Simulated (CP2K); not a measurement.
**CH4GeOSe (SMILES C1[O][GeH2][Se]1), run twice**

Wanted: energy and gradient of CH4GeOSe, PM3.

The calculation is run with CP2K 2026.2.

2 further runs of the same task are left out: 1 that didn't finish, 1 set aside as unsound or not needed.

### Step 1. The system as given

The species is CH4GeOSe (8 atoms), meant as a singlet with charge 0. As SMILES, `C1[O][GeH2][Se]1`. Geometry: a rough force-field guess.

Bond lengths: C1–O2 1.378 Å, O2–Ge3 1.772 Å, C1–Se4 1.913 Å, Ge3–Se4 2.201 Å, C1–H5 1.117 Å, C1–H6 1.167 Å, Ge3–H7 1.608 Å, Ge3–H8 1.539 Å. Some angles: C1–O2–Ge3 97.3°, O2–C1–Se4 108.2°, O2–Ge3–Se4 84.3°, C1–Se4–Ge3 70.2°, O2–C1–H5 111.0°, O2–C1–H6 109.0°, Se4–C1–H5 112.0°, Se4–C1–H6 112.5°, O2–Ge3–H7 110.7°, O2–Ge3–H8 112.5°.

### Step 2. Try one

Contents of qs.inp:

```
&GLOBAL
   PROJECT qs
   RUN_TYPE ENERGY_FORCE
   PRINT_LEVEL MEDIUM
&END GLOBAL

&FORCE_EVAL
   METHOD Quickstep
   &DFT
      CHARGE 0
      MULTIPLICITY 1
      &QS
         METHOD PM3
         EPS_DEFAULT 1.0E-10
         &SE
            &COULOMB
               CUTOFF [angstrom] 50
               RC_RANGE [angstrom] 0
            &END COULOMB
            &EXCHANGE
               CUTOFF [angstrom] 50
               RC_RANGE [angstrom] 0
            &END EXCHANGE
         &END SE
      &END QS
      &POISSON
         PERIODIC NONE
         POISSON_SOLVER ANALYTIC
      &END POISSON
      &SCF
         SCF_GUESS ATOMIC
         EPS_SCF 1.0E-07
         MAX_SCF 5
         ADDED_MOS 2
         &DIAGONALIZATION
            ALGORITHM STANDARD
         &END DIAGONALIZATION
         &MIXING
            METHOD DIRECT_P_MIXING
            ALPHA 0.4
         &END MIXING
      &END SCF
      &PRINT
         &MOMENTS
            PERIODIC F
            REFERENCE COM
            MAX_MOMENT 1
         &END MOMENTS
         &MO ON
            ENERGIES T
            OCCUPATION_NUMBERS T
            NDIGITS 6
            &EACH
               QS_SCF 0
            &END EACH
            ADD_LAST NUMERIC
         &END MO
         &HIRSHFELD OFF
         &END HIRSHFELD
      &END PRINT
   &END DFT
   ! atoms, cell and kinds
   &SUBSYS
      &CELL
         ABC [angstrom] 13.8 13.3 12.4
         PERIODIC NONE
      &END CELL
      &COORD
         SCALED T
         C    0.42458696   0.56427444   0.53376210
         O    0.51223913   0.56513158   0.48061694
         Ge   0.54492754   0.43871805   0.50729435
         Se   0.40638406   0.43367293   0.59506855
         H    0.42159420   0.62479323   0.59608468
         H    0.36328261   0.58571053   0.47311694
         H    0.63671739   0.43392105   0.58696371
         H    0.55231159   0.37520677   0.40391532
      &END COORD
   &END SUBSYS
   ! extra output
   &PRINT
      &FORCES ON
      &END FORCES
   &END PRINT
&END FORCE_EVAL
```

Command:

```
$ OMP_NUM_THREADS=1 cp2k.psmp -i qs.inp > qs.out 2>&1
```

Output:

```text
CP2K| version string:                                       CP2K version 2026.2
 CP2K| Input file name                                                    qs.inp

 GLOBAL| Basis set file name                                           BASIS_SET
 GLOBAL| Potential file name                                           POTENTIAL
 GLOBAL| Coordinate file name                                      __STD_INPUT__
 GLOBAL| Method name                                                        CP2K
 GLOBAL| Project name                                                         qs
 GLOBAL| Run type                                                   ENERGY_FORCE
 GLOBAL| FFT library                                                       FFTW3
 GLOBAL| Diagonalization library                                       ScaLAPACK
 GLOBAL| Global print level                                               MEDIUM
 GLOBAL| Total number of message passing processes                             1
 GLOBAL| Number of threads for this process                                    1
 GLOBAL| CPU model name                                                  UNKNOWN

[... 168 lines left out ...]
  Step     Update method      Time    Convergence         Total energy    Change
[... 14 lines left out ...]
  Total energy [eV]:                                         -734.88598715745627

  Atomic reference energy [eV]:                               754.92221648196062
  Heat of formation [kcal/mol]:                               462.04646131648281

 *******************************************************************************
 *   ___                                                                       *
 *  /   \                                                                      *
 * [ABORT]                                                                     *
 *  \___/     SCF run NOT converged. To continue the calculation regardless,   *
 *    |             please set the keyword IGNORE_CONVERGENCE_FAILURE.         *
 *  O/|                                                                        *
 * /| |                                                                        *
 * / \                                                            qs_scf.F:702 *
 *******************************************************************************

 ===== Routine Calling Stack =====

            4 scf_env_do_scf
            3 qs_energies
            2 qs_forces
            1 CP2K

Program received signal SIGABRT: Process abort signal.

Backtrace for this error:
#0  0x58241e7ef957 in ???
#1  0x58243f0a4cac in __pthread_kill_implementation
#2  0x58243f04bfb7 in raise
#3  0x58243f035d37 in abort
#4  0x58241eec2d83 in ???
#5  0x58241eec4297 in ???
#6  0x58241fd999ab in ???
#7  0x58241fda3c7b in ???
#8  0x58241fc1555b in ???
#9  0x58241eaa4d13 in ???
#10  0x58241e89a0cf in ???
#11  0x58241f17745f in ???
#12  0x58241f179d0b in ???
#13  0x58241e890db3 in ???
#14  0x58241e88ef13 in ???
#15  0x58243f036573 in __libc_start_call_main
#16  0x58243f036657 in __libc_start_main_impl
#17  0x58241e88f06f in ???
#18  0xffffffffffffffff in ???
```

Wall time 0.37 s (1 thread of Arm Neoverse N1, shared host); peak memory 0.14 GiB.

### Step 3. Reading the log

The iterations ended before the threshold was met.

The telling line is `\___/     SCF run NOT converged. To continue the calculation regardless,`. The fault: few scf steps. Among its listed settings the sound run differs in this, and the input shows the rest: iteration cap 100 in place of 5.

### Step 4. Second attempt

Contents of run.inp:

```
&FORCE_EVAL
 METHOD QS
 &DFT
  # Quickstep
  &QS
   METHOD PM3
   EPS_DEFAULT 1.0E-10
   &SE
    &COULOMB
     CUTOFF [angstrom] 50
     RC_RANGE [angstrom] 0
    &END COULOMB
    &EXCHANGE
     CUTOFF [angstrom] 50
     RC_RANGE [angstrom] 0
    &END EXCHANGE
   &END SE
  &END QS
  # cluster boundary conditions
  &POISSON
   PERIODIC NONE
   POISSON_SOLVER ANALYTIC
  &END POISSON
  &SCF
   SCF_GUESS ATOMIC
   EPS_SCF 1.0E-07
   MAX_SCF 100
   ADDED_MOS 2
   &DIAGONALIZATION
    ALGORITHM STANDARD
   &END DIAGONALIZATION
   &MIXING
    METHOD DIRECT_P_MIXING
    ALPHA 0.4
   &END MIXING
  &END SCF
  &PRINT
   &MOMENTS
    PERIODIC F
    REFERENCE COM
    MAX_MOMENT 1
   &END MOMENTS
   &MO ON
    ENERGIES T
    OCCUPATION_NUMBERS T
    NDIGITS 6
    &EACH
     QS_SCF 0
    &END EACH
    ADD_LAST NUMERIC
   &END MO
   &HIRSHFELD OFF
   &END HIRSHFELD
  &END PRINT
 &END DFT
 # atoms, cell and kinds
 &SUBSYS
  &CELL
   ABC 13.8 13.3 12.4
   PERIODIC NONE
  &END CELL
  &COORD
   SCALED T
   C    0.42458696   0.56427444   0.53376210
   O    0.51223913   0.56513158   0.48061694
   Ge   0.54492754   0.43871805   0.50729435
   Se   0.40638406   0.43367293   0.59506855
   H    0.42159420   0.62479323   0.59608468
   H    0.36328261   0.58571053   0.47311694
   H    0.63671739   0.43392105   0.58696371
   H    0.55231159   0.37520677   0.40391532
  &END COORD
 &END SUBSYS
 # extra output
 &PRINT
  &FORCES ON
  &END FORCES
 &END PRINT
&END FORCE_EVAL

&GLOBAL
 PROJECT_NAME run
 RUN_TYPE ENERGY_FORCE
 PRINT_LEVEL MEDIUM
&END GLOBAL
```

Command:

```
$ OMP_NUM_THREADS=1 cp2k.psmp run.inp > run.out
```

Output:

```text
CP2K| version string:                                       CP2K version 2026.2
[...]
 GLOBAL| Method name                                                        CP2K
[...]
 GLOBAL| Run type                                                   ENERGY_FORCE
[...]
                             - Atoms:                                          8
[...]
                             - Spherical basis functions:                     20
[...]
 Number of electrons:                                                         24
[...]
     1 P_Mix/Diag. 0.40E+00    0.0     0.69704474       -23.2843243846 -2.33E+01
[...]
    26 DIIS/Diag.  0.28E-07    0.0     0.00000007       -27.7606014965 -5.33E-14
  *** SCF run converged in    26 steps ***
  Core-core repulsion energy [eV]:                           1303.20416012594956
  Core Hamiltonian energy [eV]:                             -1199.98128874433155
  Two-electron integral energy [eV]:                        -1717.25450958313127
  Electronic energy [eV]:                                   -2058.60854353589730
  Total energy [eV]:                                         -755.40438340994763
  Atomic reference energy [eV]:                               754.92221648196062
  Heat of formation [kcal/mol]:                               -11.11903438676456
[...]
 SE_DIPOLE| Moment [Debye]         -0.73068807       0.64703745       0.16811017
 SE_DIPOLE| Derivative [a.u.]       0.00000000       0.00000000       0.00000000
 ENERGY| Total FORCE_EVAL ( QS ) energy [hartree]            -27.760601496492452
 FORCES| Atomic forces [hartree/bohr]
 FORCES|   Atom     x               y               z               |f|
 FORCES|      1 -4.80683352E-02  6.80393127E-02 -2.16690061E-02   8.60782130E-02
 FORCES|      2 -1.90896883E-03  3.52821717E-02 -9.90641204E-03   3.66962232E-02
 FORCES|      3  8.83022675E-02 -5.61145558E-02 -1.09046039E-02   1.05190514E-01
 FORCES|      4 -5.17664170E-02 -3.06055006E-02  3.86019699E-02   7.14602735E-02
 FORCES|      5  2.95832090E-03 -7.77068046E-03 -4.86947464E-03   9.63571069E-03
 FORCES|      6  2.26922148E-02 -1.10574707E-02  2.04119972E-02   3.24631160E-02
 FORCES|      7 -1.63218391E-02 -1.31340444E-03 -1.87391102E-02   2.48853715E-02
 FORCES|      8  4.11275692E-03  3.54012765E-03  7.07463977E-03   8.91615394E-03
 FORCES| Sum     3.05311332E-16  0.00000000E+00 -3.33066907E-16
 FORCES| Total atomic force                                       4.51828036E-16
[...]
```

Wall time 0.46 s (1 thread of Arm Neoverse N1, shared host); peak memory 0.13 GiB.

### Step 5. What came out

Level: PM3.

| quantity | value |
| --- | --- |
| total energy | -27.76060 Eh |
| dipole moment | 0.99 D |
| HOMO energy | -9.20 eV |
| LUMO energy | -3.16 eV |
| HOMO–LUMO gap | 6.04 eV |
| heat of formation at this unrelaxed shape | -11.1 kcal/mol |
| largest force on an atom | 5.409 eV/Å |

What this shows: The largest force is 5.41 eV/Å: the shape isn't a stationary point for this species at this level.
